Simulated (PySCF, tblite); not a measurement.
# CH3BF2: Lewis adducts

Aim: compute the Lewis adducts of CH3BF2 (`CB(F)F`).

Computed with tblite 0.8.0 and PySCF 2.14.0 and routines of our own; the level stands in each step. Atoms count from 0.

## 1. The system as given

7 atoms, charge 0, multiplicity 1; geometry from: start built from the parent or by distance geometry.

## 2. Optimising the geometry with GFN2-xTB

Job settings and geometry (Å):

```
{"job": {"kind": "relax", "xc": "GFN2-xTB", "basis": "xTB"}, "charge": 0, "multiplicity": 1}
C     -0.708800    -0.126700    -0.003900
B      0.847000     0.090200    -0.053600
F      1.814500    -1.012100     0.011000
F      1.272300     1.487200     0.005500
H     -1.143900     0.242000     0.974800
H     -0.906100    -1.196900    -0.182600
H     -1.168400     0.526100    -0.805300
```

Started as:

```
OMP_NUM_THREADS=1 python redox_run.py task.json out
```

This one command runs all jobs of the session in turn.

Log:

```text
step      E/eV     max force
  0    -392.73454    3.978
  1    -393.20823    2.901
  2    -393.35722    4.338
  3    -393.53596    0.865
  4    -393.56853    0.607
  5    -393.59276    0.383
  6    -393.59928    0.283
  7    -393.60770    0.177
  8    -393.60891    0.100
  9    -393.60996    0.090
 10    -393.61059    0.077
 11    -393.61093    0.048
 12    -393.61103    0.041
 13    -393.61110    0.040
 14    -393.61122    0.041
 15    -393.61136    0.037
 16    -393.61147    0.027
 17    -393.61151    0.021
 18    -393.61154    0.017
 19    -393.61157    0.015
 20    -393.61159    0.011
 21    -393.61159    0.005
```

Along the way:

```
step  energy from step 0 (eV)  largest force (eV/Å)
   0                   0.0000                3.9784
   1                  -0.4737                2.9014
   2                  -0.6227                4.3376
   3                  -0.8014                0.8649
   4                  -0.8340                0.6068
   5                  -0.8582                0.3827
   6                  -0.8647                0.2835
   7                  -0.8732                0.1766
   8                  -0.8744                0.0998
   9                  -0.8754                0.0901
  10                  -0.8761                0.0769
  11                  -0.8764                0.0480
  12                  -0.8765                0.0406
  13                  -0.8766                0.0398
  14                  -0.8767                0.0408
  15                  -0.8768                0.0374
  16                  -0.8769                0.0266
  17                  -0.8770                0.0214
  18                  -0.8770                0.0171
  19                  -0.8770                0.0153
  20                  -0.8770                0.0112
  21                  -0.8770                0.0054
```

Close pairs (by a distance rule), those that changed most:

```
 bond  before (Å)  after (Å)  change (Å)
B1–F2       1.468      1.318      -0.150
B1–F3       1.461      1.319      -0.143
C0–H4       1.133      1.089      -0.044
C0–H6       1.131      1.087      -0.044
C0–H5       1.103      1.085      -0.018
C0–B1       1.572      1.570      -0.001
```

The end geometry stands in the next job.

## 3. Infrared spectrum with GFN2-xTB

Job settings and geometry (Å):

```
{"job": {"kind": "ir", "xc": "GFN2-xTB", "basis": "xTB"}, "charge": 0, "multiplicity": 1}
C     -0.699403    -0.120397    -0.015282
B      0.850788     0.131113    -0.009975
F      1.746531    -0.835516    -0.001671
F      1.379708     1.338890    -0.003455
H     -1.136487     0.191378     0.931808
H     -0.945652    -1.165977    -0.169633
H     -1.188819     0.470318    -0.785948
```

Log:

```text
mode    cm-1     km/mol
  1      19.4      0.82
  2     293.4      0.60
  3     401.3     28.38
  4     435.8     27.07
  5     761.6      0.95
  6     857.8    135.10
  7     878.3      2.87
  8    1273.5    344.21
  9    1278.3    480.30
 10    1379.7     94.21
 11    1460.4      4.65
 12    1466.5      3.37
 13    3022.4      7.66
 14    3044.4      5.54
 15    3070.0     11.22
ZPE 117.489  H(298)-E 133.101  G(298)-E 44.448 kJ/mol  S 297.35 J/(mol K)
```

Which atoms move in the most intense modes:

```
cm⁻¹  km/mol                               atoms
 401    28.4                    B1 59 %, H4 16 %
 436    27.1           F2 35 %, F3 34 %, C0 18 %
 858   135.1  H4 31 %, B1 23 %, H6 22 %, C0 18 %
1274   344.2                    B1 71 %, F3 11 %
1278   480.3           B1 72 %, F2 13 %, F3 11 %
1380    94.2  H4 29 %, H6 28 %, H5 21 %, C0 20 %
3022     7.7                    H4 80 %, H6 12 %
3070    11.2                             H5 93 %
```

## 4. Relaxing the molecule at PBE0-D3(BJ)/ma-def2-SVP

The job, as its differences from that of step 3:

```diff
@@ -1,2 +1,2 @@
-{"job": {"kind": "ir", "xc": "GFN2-xTB", "basis": "xTB"}, "charge": 0, "multiplicity": 1}
+{"job": {"xc": "PBE0", "basis": "ma-def2-SVP", "d3": "d3bj", "grid": 1, "kind": "geom"}, "charge": 0, "multiplicity": 1}
 C     -0.699403    -0.120397    -0.015282
```

Log:

```text
step   0  E = -264.11888357  max force = 0.014913
step   1  E = -264.11976377  max force = 0.003065
step   2  E = -264.11985358  max force = 0.000892
step   3  E = -264.11966751  max force = 0.002121
step   4  E = -264.11982792  max force = 0.000740
step   5  E = -264.11984495  max force = 0.000391
step   6  E = -264.11984896  max force = 0.000160
step   7  E = -264.11984914  max force = 0.000148
optimisation converged
```

Wall time 9.9 s (1 thread of Arm Neoverse V2, shared host).

Step by step: (the energy doesn't fall at every step)

```
step  energy from step 0 (eV)  largest force component (eV/Å)
   0                   0.0000                          0.7669
   1                  -0.0240                          0.1576
   2                  -0.0264                          0.0459
   3                  -0.0213                          0.1091
   4                  -0.0257                          0.0381
   5                  -0.0262                          0.0201
   6                  -0.0263                          0.0082
   7                  -0.0263                          0.0076
```

Close pairs (by a distance rule), those that changed most:

```
 bond  before (Å)  after (Å)  change (Å)
C0–B1       1.570      1.555      -0.016
C0–H4       1.089      1.103      +0.014
C0–H6       1.087      1.101      +0.013
C0–H5       1.085      1.097      +0.012
B1–F3       1.319      1.327      +0.008
B1–F2       1.318      1.325      +0.007
```

Final coordinates:

```xyz
7
CH3BF2
C    -0.6834   -0.1507    0.0091
B     0.8388    0.1591   -0.0490
F     1.7642   -0.7891   -0.0586
F     1.2946    1.4047   -0.0744
H    -1.0750    0.1642    0.9910
H    -0.9050   -1.2169   -0.1272
H    -1.2285    0.4386   -0.7440
```

```
                         at the end point                value
  point group (found at 0.08 Å tolerance)                   C1
rotational constants (GHz, main isotopes)  9.910, 8.298, 4.646
                        dipole moment (D)                 1.80
```

## 5. Optimising the geometry with GFN2-xTB

This step treats C3H9N, `CN(C)C`.

Job settings and geometry (Å):

```
{"job": {"kind": "relax", "xc": "GFN2-xTB", "basis": "xTB"}, "charge": 0, "multiplicity": 1}
N      0.022400     0.002400     0.044000
C      0.188300     1.382500     0.263400
C     -1.256200    -0.559500     0.221500
C      1.087000    -0.807000    -0.290000
H     -0.445300     1.957100    -0.409200
H     -0.172600     1.592000     1.315800
H      1.270100     1.653800     0.164700
H     -1.981500     0.048900    -0.399100
H     -1.367200    -1.629900     0.014200
H     -1.625900    -0.393400     1.276800
H      1.155500    -1.025400    -1.376100
H      1.066200    -1.847300     0.196200
H      2.050300    -0.373400     0.063800
```

Log:

```text
step      E/eV     max force
  0    -378.28571    2.984
  1    -378.48177    0.671
  2    -378.52160    0.421
  3    -378.54167    0.318
  4    -378.55685    0.230
  5    -378.56017    0.157
  6    -378.56321    0.165
  7    -378.56526    0.105
  8    -378.56669    0.098
  9    -378.56746    0.097
 10    -378.56826    0.103
 11    -378.56946    0.118
 12    -378.57129    0.130
 13    -378.57389    0.180
 14    -378.57791    0.241
 15    -378.58467    0.324
 16    -378.59480    0.448
 17    -378.61788    0.647
 18    -378.64105    0.497
 19    -378.66146    0.441
 20    -378.67783    0.395
 21    -378.69303    0.396
 22    -378.73732    0.392
 23    -378.75539    0.279
 24    -378.77222    0.273
 25    -378.78082    0.296
 26    -378.78803    0.213
 27    -378.79410    0.166
 28    -378.79828    0.142
 29    -378.80216    0.156
 30    -378.80537    0.162
 31    -378.80835    0.132
 32    -378.81143    0.130
 33    -378.81563    0.153
 34    -378.82185    0.211
 35    -378.82942    0.282
 36    -378.83693    0.305
 37    -378.84611    0.272
 38    -378.85793    0.291
 39    -378.87232    0.306
 40    -378.88684    0.275
 41    -378.89754    0.252
 42    -378.90323    0.154
 43    -378.90148    0.250
 44    -378.90695    0.082
 45    -378.90756    0.049
 46    -378.90811    0.044
 47    -378.90826    0.040
 48    -378.90852    0.030
 49    -378.90890    0.034
 50    -378.90908    0.035
 51    -378.90926    0.038
 52    -378.90942    0.036
 53    -378.90959    0.028
 54    -378.90972    0.027
 55    -378.90980    0.023
 56    -378.90986    0.019
 57    -378.90991    0.014
 58    -378.90994    0.010
 59    -378.90995    0.008
```

Along the way: (not every step is listed)

```
step  energy from step 0 (eV)  largest force (eV/Å)
   0                   0.0000                2.9843
   1                  -0.1961                0.6712
   2                  -0.2359                0.4207
   3                  -0.2560                0.3180
   4                  -0.2711                0.2295
   5                  -0.2745                0.1569
   6                  -0.2775                0.1649
   7                  -0.2796                0.1048
   8                  -0.2810                0.0980
  12                  -0.2856                0.1299
  16                  -0.3091                0.4484
  20                  -0.3921                0.3954
  24                  -0.4865                0.2726
  28                  -0.5126                0.1422
  32                  -0.5257                0.1295
  36                  -0.5512                0.3053
  40                  -0.6011                0.2754
  44                  -0.6212                0.0819
  48                  -0.6228                0.0304
  52                  -0.6237                0.0358
  54                  -0.6240                0.0267
  55                  -0.6241                0.0228
  56                  -0.6241                0.0194
  57                  -0.6242                0.0142
  58                  -0.6242                0.0100
  59                  -0.6242                0.0081
```

Distances of close pairs at the start and the end, largest changes first:

```
  bond  before (Å)  after (Å)  change (Å)
 N0–C3       1.378      1.447      +0.069
C3–H11       1.148      1.089      -0.060
 C1–H5       1.132      1.089      -0.043
 C2–H9       1.130      1.089      -0.041
 N0–C1       1.407      1.447      +0.040
 N0–C2       1.408      1.447      +0.039
 C1–H6       1.120      1.089      -0.030
 C2–H7       1.132      1.102      -0.030
```

The end geometry stands in the next job.

## 6. Vibrational analysis with GFN2-xTB

Job settings and geometry (Å):

```
{"job": {"kind": "ir", "xc": "GFN2-xTB", "basis": "xTB"}, "charge": 0, "multiplicity": 1}
N      0.133559    -0.108427     0.525701
C      0.217638     1.328902     0.381195
C     -1.225913    -0.575934     0.359059
C      1.038401    -0.778696    -0.383103
H     -0.057511     1.672510    -0.629542
H     -0.449673     1.800241     1.100985
H      1.237443     1.649066     0.590462
H     -1.636860    -0.348864    -0.638311
H     -1.253512    -1.654409     0.507768
H     -1.859009    -0.105821     1.110457
H      0.802057    -0.583715    -1.441993
H      0.989304    -1.852551    -0.209620
H      2.055300    -0.441328    -0.187106
```

Log:

```text
mode    cm-1     km/mol
  1     217.9      0.00
  2     236.2      0.25
  3     237.7      0.26
  4     372.2     11.41
  5     422.6      0.65
  6     423.9      0.65
  7     872.0     20.79
  8    1025.1      0.00
  9    1060.1      8.65
 10    1060.6      8.14
 11    1080.4      9.04
 12    1080.6      9.15
 13    1190.3     15.65
 14    1276.1      4.99
 15    1277.3      5.18
 16    1412.8      2.85
 17    1412.9      2.86
 18    1429.2      0.01
 19    1486.5      2.32
 20    1486.9      4.09
 21    1487.1      3.85
 22    1495.7      1.67
 23    1495.8      1.62
 24    1505.1     10.60
 25    2832.0     25.89
 26    2832.6     26.29
 27    2847.6    245.80
 28    3008.4      2.01
 29    3013.8      6.27
 30    3015.1     14.44
 31    3017.0     26.87
 32    3018.6     82.09
 33    3020.3    107.11
ZPE 308.940  H(298)-E 326.087  G(298)-E 239.444 kJ/mol  S 290.60 J/(mol K)
```

The strongest bands and the atoms that carry them (share of the mass-weighted mode):

```
cm⁻¹  km/mol                                 atoms
 872    20.8    C2 23 %, C3 23 %, C1 23 %, N0 11 %
1190    15.7                      N0 22 %, H4 10 %
2832    25.9                      H4 61 %, H7 28 %
2833    26.3                     H10 56 %, H7 33 %
2848   245.8            H10 33 %, H7 32 %, H4 28 %
3017    26.9  H11 36 %, H12 20 %, H5 13 %, H8 13 %
3019    82.1  H5 29 %, H11 18 %, H8 17 %, H12 14 %
3020   107.1            H5 40 %, H11 28 %, H8 18 %
```

## 7. Optimising the geometry at PBE0-D3(BJ)/ma-def2-SVP

This step treats C₃H₉N, `CN(C)C`.

The job, as its differences from that of step 6:

```diff
@@ -1,2 +1,2 @@
-{"job": {"kind": "ir", "xc": "GFN2-xTB", "basis": "xTB"}, "charge": 0, "multiplicity": 1}
+{"job": {"xc": "PBE0", "basis": "ma-def2-SVP", "d3": "d3bj", "grid": 1, "kind": "geom"}, "charge": 0, "multiplicity": 1}
 N      0.133559    -0.108427     0.525701
```

Log:

```text
step   0  E = -174.14174045  max force = 0.012452
step   1  E = -174.14294659  max force = 0.002112
step   2  E = -174.14296720  max force = 0.000127
step   3  E = -174.14296228  max force = 0.000176
step   4  E = -174.14296642  max force = 0.000159
optimisation converged
```

It took 14 s on 1 thread of Arm Neoverse V2, shared host.

The steps of the relaxation:

```
step  energy from step 0 (eV)  largest force component (eV/Å)
   0                   0.0000                          0.6403
   1                  -0.0328                          0.1086
   2                  -0.0334                          0.0065
   3                  -0.0332                          0.0091
   4                  -0.0334                          0.0082
```

Close pairs (by a distance rule), those that changed most:

```
  bond  before (Å)  after (Å)  change (Å)
C3–H10       1.102      1.115      +0.013
 C2–H7       1.102      1.115      +0.013
 C1–H4       1.102      1.115      +0.013
 C1–H5       1.089      1.101      +0.012
C3–H11       1.089      1.101      +0.012
 C2–H8       1.089      1.101      +0.012
 C1–H6       1.089      1.101      +0.012
C3–H12       1.089      1.101      +0.012
```

The end geometry:

```
N     0.1263   -0.1000    0.4940
C     0.2167    1.3328    0.3844
C    -1.2251   -0.5799    0.3653
C     1.0403   -0.7800   -0.3868
H    -0.0780    1.7123   -0.6220
H    -0.4375    1.8124    1.1285
H     1.2482    1.6644    0.5796
H    -1.6648   -0.3807   -0.6401
H    -1.2600   -1.6667    0.5369
H    -1.8720   -0.0996    1.1154
H     0.8196   -0.6026   -1.4655
H     1.0010   -1.8659   -0.2103
H     2.0715   -0.4452   -0.1959
```

```
                         at the end point                value
  point group (found at 0.08 Å tolerance)                  C3v
rotational constants (GHz, main isotopes)  8.761, 8.760, 4.941
                        dipole moment (D)                 0.52
```

## 8. Single point (CH₃BF₂): wB97X-D3(BJ)/ma-def2-SVP

Geometry: PBE0-D3(BJ)/ma-def2-SVP.

Job settings and geometry (Å):

```
{"job": {"kind": "sp", "xc": "wB97X", "basis": "ma-def2-SVP", "d3": "d3bj", "grid": 2}, "charge": 0, "multiplicity": 1}
C     -0.683433    -0.150675     0.009090
B      0.838830     0.159082    -0.049017
F      1.764247    -0.789129    -0.058603
F      1.294573     1.404730    -0.074428
H     -1.075030     0.164168     0.991023
H     -0.904979    -1.216896    -0.127214
H     -1.228537     0.438592    -0.744030
```

Log:

```text
coarse grid: 6208 points
cycle   1  E = -264.3407229317  dE =  3.427e-01  |g| = 5.912e-01  |ddm| = 2.495e+00
cycle   2  E = -264.3555627120  dE = -1.484e-02  |g| = 5.975e-01  |ddm| = 8.924e-01
cycle   3  E = -264.4088715068  dE = -5.331e-02  |g| = 3.763e-02  |ddm| = 3.724e-01
cycle   4  E = -264.4092301859  dE = -3.587e-04  |g| = 1.286e-02  |ddm| = 4.984e-02
cycle   5  E = -264.4092787335  dE = -4.855e-05  |g| = 3.056e-03  |ddm| = 1.895e-02
cycle   6  E = -264.4092814511  dE = -2.718e-06  |g| = 5.966e-04  |ddm| = 5.022e-03
final grid: 61744 points
cycle   7  E = -264.4449724741  dE = -2.785e-05  |g| = 6.777e-03  |ddm| = 2.128e-02
cycle   8  E = -264.4449729255  dE = -4.514e-07  |g| = 6.754e-03  |ddm| = 7.537e-03
cycle   9  E = -264.4449795789  dE = -6.653e-06  |g| = 2.799e-04  |ddm| = 3.711e-03
cycle  10  E = -264.4449795958  dE = -1.691e-08  |g| = 1.261e-04  |ddm| = 3.959e-04
cycle  11  E = -264.4449795998  dE = -4.058e-09  |g| = 1.442e-05  |ddm| = 1.574e-04
converged SCF energy = -264.4449795998
```

Run time: 1.2 s. Hardware: 1 thread of Arm Neoverse V2, shared host.

## 9. Relaxing the molecule with GFN2-xTB

This step treats CH4BF2−, `C[BH-](F)F`.

Job settings and geometry (Å):

```
{"job": {"kind": "relax", "xc": "GFN2-xTB", "basis": "xTB"}, "charge": -1, "multiplicity": 1}
C     -0.667200    -0.156800     0.003800
B      0.828100     0.167700    -0.072000
F      1.781700    -0.796700    -0.055400
F      1.292100     1.419400    -0.095000
H     -1.078300     0.160300     1.002400
H     -0.916000    -1.218600    -0.136000
H     -1.228100     0.444400    -0.755000
H      0.970900     0.230900    -1.254400
```

Log:

```text
step      E/eV     max force
  0    -410.69988    6.776
  1    -412.21515    3.643
  2    -412.94264    2.147
  3    -413.14011    1.151
  4    -413.24021    1.085
  5    -413.30329    0.757
  6    -413.34227    0.500
  7    -413.36028    0.476
  8    -413.37910    0.330
  9    -413.39077    0.309
 10    -413.40278    0.386
 11    -413.41524    0.449
 12    -413.42429    0.282
 13    -413.43066    0.239
 14    -413.43411    0.155
 15    -413.43577    0.151
 16    -413.43646    0.070
 17    -413.43667    0.043
 18    -413.43682    0.039
 19    -413.43702    0.054
 20    -413.43716    0.043
 21    -413.43724    0.023
 22    -413.43729    0.026
 23    -413.43739    0.039
 24    -413.43756    0.065
 25    -413.43786    0.079
 26    -413.43829    0.086
 27    -413.43886    0.104
 28    -413.43965    0.105
 29    -413.44072    0.147
 30    -413.44187    0.159
 31    -413.44263    0.087
 32    -413.44291    0.044
 33    -413.44305    0.036
 34    -413.44323    0.060
 35    -413.44355    0.073
 36    -413.44403    0.050
 37    -413.44434    0.045
 38    -413.44447    0.024
 39    -413.44456    0.031
 40    -413.44462    0.015
 41    -413.44465    0.006
```

Step by step: (not every step is listed)

```
step  energy from step 0 (eV)  largest force (eV/Å)
   0                   0.0000                6.7757
   1                  -1.5153                3.6432
   2                  -2.2428                2.1471
   3                  -2.4402                1.1508
   4                  -2.5403                1.0853
   5                  -2.6034                0.7574
   6                  -2.6424                0.4999
   7                  -2.6604                0.4757
   8                  -2.6792                0.3302
  10                  -2.7029                0.3864
  12                  -2.7244                0.2821
  14                  -2.7342                0.1555
  16                  -2.7366                0.0696
  18                  -2.7369                0.0387
  20                  -2.7373                0.0432
  22                  -2.7374                0.0262
  24                  -2.7377                0.0651
  26                  -2.7384                0.0858
  28                  -2.7398                0.1048
  30                  -2.7420                0.1587
  32                  -2.7430                0.0444
  34                  -2.7434                0.0599
  36                  -2.7441                0.0500
  37                  -2.7445                0.0446
  38                  -2.7446                0.0236
  39                  -2.7447                0.0312
  40                  -2.7447                0.0153
  41                  -2.7448                0.0062
```

Close pairs (by a distance rule), those that changed most:

```
 bond  before (Å)  after (Å)  change (Å)
C0–B1       1.532      1.645      +0.113
B1–F3       1.335      1.433      +0.098
B1–F2       1.356      1.432      +0.076
C0–H4       1.126      1.091      -0.035
B1–H7       1.193      1.224      +0.031
C0–H6       1.119      1.091      -0.028
C0–H5       1.099      1.091      -0.008
```

The end geometry stands in the next job.

## 10. Harmonic vibrations with GFN2-xTB

Job settings and geometry (Å):

```
{"job": {"kind": "ir", "xc": "GFN2-xTB", "basis": "xTB"}, "charge": -1, "multiplicity": 1}
C     -0.701966    -0.136014    -0.003743
B      0.867603     0.172068    -0.389080
F      1.732752    -0.711734     0.333295
F      1.220559     1.499381     0.018749
H     -0.879522    -0.024701     1.066497
H     -0.984698    -1.152866    -0.281159
H     -1.376390     0.547494    -0.522142
H      1.104867     0.056957    -1.584130
```

Log:

```text
mode    cm-1     km/mol
  1     127.1      0.02
  2     285.2      0.26
  3     354.7      4.68
  4     437.5      5.22
  5     707.8     15.86
  6     738.3     71.37
  7     880.2    104.22
  8     891.8     93.52
  9     923.1    130.33
 10    1092.4    275.52
 11    1115.0    299.43
 12    1362.4      2.36
 13    1535.3      4.91
 14    1537.3      2.69
 15    2166.2    503.79
 16    2968.5    181.57
 17    2973.7    156.82
 18    2990.4     52.61
ZPE 138.089  H(298)-E 153.759  G(298)-E 65.879 kJ/mol  S 294.75 J/(mol K)
```

Which atoms move in the most intense modes:

```
cm⁻¹  km/mol                               atoms
 880   104.2           B1 48 %, H7 21 %, C0 11 %
 892    93.5  B1 26 %, H6 18 %, H5 18 %, H7 15 %
 923   130.3           B1 41 %, H4 28 %, C0 17 %
1092   275.5                    H7 76 %, B1 18 %
1115   299.4                    H7 65 %, B1 25 %
2166   503.8                             H7 94 %
2968   181.6                    H5 48 %, H6 43 %
2974   156.8           H4 33 %, H6 31 %, H5 28 %
```

(Continued in part 2 of 4.)
